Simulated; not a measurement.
**Ti2Ga3: from a guess to a relaxed structure**

Where does this trial cell of Ti2Ga3 go when cell and atoms are let free?

Program: an electronic-structure code. Level of theory: DFT PBE, scalar-relativistic, plane waves, PAW. These are calculated values, not measurements.

**1. The starting structure**

Symmetry: Pmmm, No. 47, orthorhombic system. Conventional cell: a = 3.951 Å, b = 4.109 Å, c = 5.965 Å, α = 90.00°, β = 90.00°, γ = 90.00°. Around Ti (site symmetry mmm) lie 2 Ti at 2.05 Å. Around Ti (site symmetry mmm) lie 2 Ga at 1.98 Å and 2 Ti at 2.05 Å. Ga (site symmetry mm2) is surrounded by 2 Ga at 1.81 to 2.08 Å. Around Ga (site symmetry mmm) lie 2 Ti at 1.98 Å and 2 Ga at 2.08 Å.

Structure file:

```cif
data_structure
_symmetry_space_group_name_H-M 'Pmmm'
_symmetry_Int_Tables_number 47
_cell_length_a 3.9506
_cell_length_b 4.1090
_cell_length_c 5.9651
_cell_angle_alpha 90.000
_cell_angle_beta 90.000
_cell_angle_gamma 90.000
_cell_volume 96.83
loop_
_atom_site_label
_atom_site_type_symbol
_atom_site_symmetry_multiplicity
_atom_site_Wyckoff_symbol
_atom_site_fract_x
_atom_site_fract_y
_atom_site_fract_z
_atom_site_occupancy
Ti1 Ti 1 f 0.50000 0.50000 0.00000 1
Ti2 Ti 1 b 0.50000 0.00000 0.00000 1
Ga1 Ga 2 q 0.00000 0.00000 0.34840 1
Ga2 Ga 1 a 0.00000 0.00000 0.00000 1
```

A structure generator made this guess: random cell by space group and Wyckoff sites (Pmmm, No. 47). Lengths come from tabulated atomic sizes and are only a guess.

**2. The guess as it stands, on a coarse mesh**

input.yaml

```yaml
crystal:
  lattice:
    - [3.95058145, 0.0, 0.0]
    - [0.0, 4.10904932, 0.0]
    - [0.0, 0.0, 5.96505977]
  atoms:
    - { symbol: Ti, position: [0.5, 0.5, 0.0] }
    - { symbol: Ti, position: [0.5, 0.0, 0.0] }
    - { symbol: Ga, position: [0.0, 0.0, 0.34839564] }
    - { symbol: Ga, position: [0.0, 0.0, 0.65160436] }
    - { symbol: Ga, position: [0.0, 0.0, 0.0] }
basis:
  ecutwfc: 420
kpoints:
  mp_grid: { grid: [4, 4, 4] }
hamiltonian:
  xc: pbe
scf:
  occupations: { method: gaussian, width: 0.1 }
  lower_state_search: "off"
output:
  forces: true
  stress: true
  eigenvalues: true
```

The run is started by

```sh
$ dft run input.yaml --threads 1 --pin off --max-ram 2560MiB --backend cpu --events-out ev --progress --plain --runs-dir out
```

Log (excerpt; [...] marks lines left out):

```text
Warning: RAYON_NUM_THREADS=1 ignored (pool sized by the plan → 1); use --threads N
[...]
Pseudopotentials: kind: paw
Pseudopotential: Ti, paw, valence charge 12, recommended cutoff 420 eV (normal), Ti.paw
Pseudopotential: Ga, paw, valence charge 13, recommended cutoff 420 eV (normal), Ga.paw
Functional definition: PBE
[...]
Crystal: 5 atoms, lattice volume = 96.832 Å³
Basis set: ecut = 420 eV, 1867 PW (Γ), exchange–correlation on 54×60×80 points (8 copies of the dense FFT grid, shifted against one another)
Bands: 38, of which v1, the nominal top of the filled ones, is band 32 counted from 1 (31 counted from 0)
Symmetry: 8 space group operations
Space group: Pmmm (ITA 47), of the structure as read, at distance tolerance 4.6e-5 Å
[...]
SCF converged after 9 iterations
Free energy (F): -16335.130027 eV
[...]
E sigma→0 (E₀):  -16335.119276 eV
Entropy (-TS):   -0.021502 eV (-4.300 meV/atom)
Fermi energy:    9.804491 eV
[...]
--- Forces (eV/Å), atoms counted from 1 ---
  atom   1  Ti    -0.00000000     0.00000000    -0.00000000
  atom   2  Ti    -0.00000000     0.00000000    -0.00000000
  atom   3  Ga     0.00000000     0.00000000   -10.29028639
  atom   4  Ga    -0.00000000     0.00000000    10.29028639
  atom   5  Ga     0.00000000     0.00000000     0.00000000
[...]
--- Stress (GPa, compression-positive) ---
       62.869975       0.000000       0.000000
        0.000000      20.119309      -0.000000
        0.000000      -0.000000      73.426726
  P = ⅓ Tr σ = 52.1387 GPa (521.387 kbar)
--- Band table (eV; the first three rows and the last of 27) ---
[...]
```

Run time: 3.3 s. Hardware: 1 thread of Intel Xeon 6975P-C (Granite Rapids), shared host; peak memory 0.46 GiB.

The probe gives pressure 52.1 GPa, largest force 10.29 eV/Å, gap on this mesh none (metal). A guess like this is first relaxed loosely on the coarse mesh.

(Part 1 of 3 ends here.)
